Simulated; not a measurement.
What does this script print? It uses the Python package of the program (0.2.0).

`c3h6osi.py`:
```python
# -*- coding: utf-8 -*-
"""Vertical ionisation energy and electron affinity of C3H6OSi."""

import dft as az


def energy(molecule, charge=0, unpaired=0):
    calc = (
        molecule.calculation()
        .basis(gaussian="def2-SVPD")
        .functional("PBE0", dispersion="d3bj")
    )
    if charge:
        calc = calc.charge(charge)
    if unpaired:
        calc = calc.spin("collinear", total=unpaired)
    report = calc.run(threads=1, backend="cpu").report
    if report["published_state_doubts"]:
        print("  doubts:", report["published_state_doubts"])
    return report["free_energy_ev"]

mol = (
    az.Crystal.molecule()
    .atom("C", (-0.1532, 1.3528, 1.9845))
    .atom("C", (-0.0964, 0.4809, 1.1993))
    .atom("C", (-0.0017, -0.6519, 0.2517))
    .atom("O", (-1.1102, -1.4081, 0.3264))
    .atom("Si", (0.582, -0.1129, -1.4882))
    .atom("H", (-0.2979, 2.2197, 2.6624))
    .atom("H", (0.8462, -1.3166, 0.6394))
    .atom("H", (-1.8833, -0.7745, 0.2217))
    .atom("H", (-0.4574, 0.7775, -2.0488))
    .atom("H", (1.86, 0.6577, -1.3903))
    .atom("H", (0.7773, -1.2815, -2.3376))
)

# total-energy differences at one geometry
parent = energy(mol, 0, 0)
cation = energy(mol, 1, 1)
print(f"E(N)   = {parent:.5f} eV")
print(f"E(N-1) = {cation:.5f} eV  (1 unpaired)")
print(f"vertical ionisation energy {cation - parent:.3f} eV")
anion = energy(mol, -1, 1)
print(f"E(N+1) = {anion:.5f} eV  (1 unpaired)")
print(f"vertical electron affinity {parent - anion:.3f} eV" + ("" if anion < parent else " (unbound in this basis)"))
print(f"fundamental gap IP - EA = {cation + anion - 2 * parent:.3f} eV")
```

```console
$ python c3h6osi.py
E(N)   = -13115.16733 eV
E(N-1) = -13105.75220 eV  (1 unpaired)
vertical ionisation energy 9.415 eV
E(N+1) = -13113.92283 eV  (1 unpaired)
vertical electron affinity -1.244 eV (unbound in this basis)
fundamental gap IP - EA = 10.660 eV
```

At this unrelaxed geometry removing an electron costs 9.42 eV and an added one is unbound in this basis (by 1.24 eV).

What to keep in mind:
- Total energies depend on the basis set; only differences at equal settings carry meaning.
- The geometry is a force-field or estimated start, not a minimum of this method, and the basis set is short of its limit. All parts are taken at fixed geometry, without zero-point energy. At an unrelaxed start these energies can be a whole eV from those at the minimum, and a small affinity can change sign.
- A negative electron affinity means that the anion is unbound here; its size hangs on the basis and tends to about zero as the basis grows, and so does its part in any gap built on it.
- Finished in 36 s on 1 thread of Arm Neoverse V2 (shared host), peak memory 0.52 GiB.
